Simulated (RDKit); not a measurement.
# One shape, several levels: C2H2BrO− (SMILES [O-]/C=C/Br)

Wanted: a comparison of 3 runs (MMFF94, UFF, extended Hückel) of C2H2BrO−. 

The results are computed with RDKit 2026.09.1.

1 further run of the same task is left out (set aside as unsound or not needed).

**1. The structure to begin with**

The species is C2H2BrO− (6 atoms), meant as a singlet with charge -1. As SMILES, `[O-]/C=C/Br`. Geometry: relaxed at GFN2-xTB.

Bond lengths: O1–C2 1.255 Å, C2–C3 1.354 Å, C3–Br4 1.922 Å, C2–H5 1.122 Å, C3–H6 1.076 Å. Angles: O1–C2–C3 126.1°, C2–C3–Br4 120.9°, O1–C2–H5 118.9°, C3–C2–H5 115.1°, C2–C3–H6 126.3°, Br4–C3–H6 112.8°.

**2. A single-point energy at MMFF94 (run 1)**

mol.sdf

```

     RDKit          3D

  6  5  0  0  0  0  0  0  0  0999 V2000
    1.7382   -0.4879    0.5042 O   0  0  0  0  0  0  0  0  0  0  0  0
    0.6771   -0.3073   -0.1406 C   0  0  0  0  0  0  0  0  0  0  0  0
   -0.4480    0.2854    0.3253 C   0  0  0  0  0  0  0  0  0  0  0  0
   -1.9949    0.4853   -0.7980 Br  0  0  0  0  0  0  0  0  0  0  0  0
    0.6240   -0.6573   -1.2057 H   0  0  0  0  0  0  0  0  0  0  0  0
   -0.5965    0.6819    1.3148 H   0  0  0  0  0  0  0  0  0  0  0  0
  2  1  1  0
  3  2  2  0
  4  3  1  0
  5  2  1  0
  6  3  1  0
M  CHG  1   1  -1
M  END
$$$$
```

job.py

```python
import json
import numpy as np
from rdkit import Chem
from rdkit.Chem import AllChem

mol = Chem.MolFromMolFile("mol.sdf", removeHs=False)
symbols = [a.GetSymbol() for a in mol.GetAtoms()]
start = mol.GetConformer().GetPositions().copy()

props = AllChem.MMFFGetMoleculeProperties(mol, mmffVariant="MMFF94")
ff = AllChem.MMFFGetMoleculeForceField(mol, props)
e = ff.CalcEnergy()
g = np.array(ff.CalcGrad()).reshape(-1, 3)
print(f"MMFF94 energy {e:.5f} kcal/mol, gradient norm {np.linalg.norm(g):.4f} kcal/mol/angstrom")
print("atom  type  charge   gradient")
for i, a in enumerate(symbols):
    print(f"{a:<2}{i + 1:<3} {props.GetMMFFAtomType(i):4d} {props.GetMMFFPartialCharge(i):8.4f}  " + " ".join(f"{c:9.4f}" for c in g[i]))
names = ["Bond", "Angle", "StretchBend", "Oop", "Torsion", "VdW", "Ele"]
terms = []
for name in names:
    for other in names:
        getattr(props, f"SetMMFF{other}Term")(other == name)
    terms.append(AllChem.MMFFGetMoleculeForceField(mol, props).CalcEnergy())
    print(f"{name:<12} {terms[-1]:11.5f} kcal/mol")
json.dump(dict(symbols=symbols, start=start.tolist(), energy=e, gradient=g.tolist(), charges_other=[props.GetMMFFPartialCharge(i) for i in range(len(symbols))], atom_types=[str(props.GetMMFFAtomType(i)) for i in range(len(symbols))], energy_term_names=names, energy_terms=terms), open("results.json", "w"))
```

Command:

```bash
$ python job.py
```

What it wrote:

```text
MMFF94 energy 1.39151 kcal/mol, gradient norm 60.5689 kcal/mol/angstrom
atom  type  charge   gradient
O 1     35  -0.8500   -11.3030    7.3093    8.0327
C 2      2  -0.3000    16.0096  -10.0954  -10.3401
C 3      2  -0.0400    17.3367    8.2577   41.0508
Br4     13  -0.1100   -14.3869    0.4022  -14.5613
H 5      5   0.1500    -3.3274   -5.7971  -20.1170
H 6      5   0.1500    -4.3291   -0.0767   -4.0650
Bond             1.86322 kcal/mol
Angle            3.87430 kcal/mol
StretchBend     -0.63002 kcal/mol
Oop              0.00009 kcal/mol
Torsion          0.00065 kcal/mol
VdW              1.66134 kcal/mol
Ele             -5.37807 kcal/mol
```

Wall time 0.2 s (1 thread of Arm Neoverse V1, shared host).

**3. The energy at UFF (run 2)**

mol.sdf is that of step 2.

run.py

```python
import json
import numpy as np
from rdkit import Chem
from rdkit.Chem import AllChem

mol = Chem.MolFromMolFile("mol.sdf", removeHs=False)
symbols = [a.GetSymbol() for a in mol.GetAtoms()]
start = mol.GetConformer().GetPositions().copy()

ff = AllChem.UFFGetMoleculeForceField(mol)
e = ff.CalcEnergy()
g = np.array(ff.CalcGrad()).reshape(-1, 3)
print(f"UFF energy {e:.5f} kcal/mol, gradient norm {np.linalg.norm(g):.4f} kcal/mol/angstrom")
json.dump(dict(symbols=symbols, start=start.tolist(), energy=e, gradient=g.tolist()), open("results.json", "w"))
```

Command:

```bash
$ python run.py
```

What it wrote:

```text
UFF energy 14.54200 kcal/mol, gradient norm 256.0266 kcal/mol/angstrom
```

It took 0.2 s on 1 thread of Arm Neoverse V1, shared host.

**4. The charge distribution at extended Hückel (run 3)**

mol.xyz

```xyz
6

O      1.738210    -0.487910     0.504240
C      0.677140    -0.307320    -0.140610
C     -0.448000     0.285380     0.325330
Br    -1.994920     0.485270    -0.798050
H      0.624030    -0.657340    -1.205710
H     -0.596460     0.681910     1.314800
```

ff.py

```python
import json
import numpy as np
from rdkit import Chem
from rdkit.Chem import AllChem
from rdkit.Chem import rdDetermineBonds
from rdkit.Chem import rdEHTTools

molecule = Chem.MolFromXYZFile("mol.xyz")
symbols = [a.GetSymbol() for a in molecule.GetAtoms()]
start = molecule.GetConformer().GetPositions().copy()

molecule.GetAtomWithIdx(0).SetFormalCharge(-1)  # sets the electron count
ok, res = rdEHTTools.RunMol(molecule, keepOverlapAndHamiltonianMatrices=True)
if not ok:
    raise RuntimeError("the extended Hueckel run failed")
eps = np.array(res.GetOrbitalEnergies())
nel = res.numElectrons
homo = (nel + 1) // 2 - 1
print(f"{res.numOrbitals} orbitals, {nel} valence electrons, sum of one-electron energies {res.totalEnergy:.4f} eV")
for i in range(max(0, homo - 3), min(len(eps), homo + 4)):
    print(f"{i + 1:4d} {eps[i]:10.4f} eV", "(HOMO)" if i == homo else "(LUMO)" if i == homo + 1 else "")
q = np.array(res.GetAtomicCharges())
print("Mulliken charges:", " ".join(f"{a}{i + 1}={c:+.3f}" for i, (a, c) in enumerate(zip(symbols, q))))
op = res.GetReducedOverlapPopulationMatrix()
pairs = [(k, i, op[i * (i + 1) // 2 + k]) for i in range(len(symbols)) for k in range(i) if abs(op[i * (i + 1) // 2 + k]) > 0.1]
print("reduced overlap populations above 0.1")
for k, i, p in pairs:
    print(f"  {symbols[k]}{k + 1}-{symbols[i]}{i + 1} {p:7.3f}")
json.dump(dict(symbols=symbols, start=start.tolist(), energy=res.totalEnergy * 23.060548, homo=eps[homo], lumo=eps[homo + 1] if homo + 1 < len(eps) else None, orbital_energies=eps.round(4).tolist(), charges_mulliken=q.tolist(), bond_orders=[[k + 1, i + 1, round(p, 4)] for k, i, p in pairs], nel=nel), open("results.json", "w"))
```

Command:

```bash
$ python ff.py
```

What it wrote:

```text
18 orbitals, 24 valence electrons, sum of one-electron energies -429.0323 eV
   9   -13.7255 eV
  10   -13.6623 eV
  11   -12.7172 eV
  12   -11.7058 eV (HOMO)
  13    -7.2221 eV (LUMO)
  14     0.2810 eV
  15     6.4644 eV
Mulliken charges: O1=-1.280 C2=+0.420 C3=-0.124 Br4=-0.066 H5=+0.006 H6=+0.044
reduced overlap populations above 0.1
  O1-C2   0.728
  C2-C3   1.260
  C3-Br4   0.652
  C2-H5   0.770
  C3-H6   0.799
```

Run time: 0.2 s. Hardware: 1 thread of Arm Neoverse V1, shared host.

Atomic charges (e):

```
atom  Mulliken
  O1    -1.280
  C2    +0.420
  C3    -0.124
 Br4    -0.066
  H5    +0.006
  H6    +0.044
```

**5. The series**

```csv
run,level,task,energy (Eh),largest force (eV/Å),wall time
1,MMFF94,energy,0.002218,1.965,0.2 s
2,UFF,energy,0.023174,8.899,0.2 s
3,extended Hückel,properties,-15.766647,–,0.2 s
```

**6. Results**

| quantity | value |
| --- | --- |
| run 3: sum of orbital energies | -15.76665 Eh |
| run 3: HOMO energy | -11.71 eV |
| run 3: LUMO energy | -7.22 eV |
| run 3: HOMO–LUMO gap | 4.48 eV |

Force-field and semi-empirical energies have zeros of their own, so their totals don't compare. All runs together took 0.6 s, the longest 0.2 s.
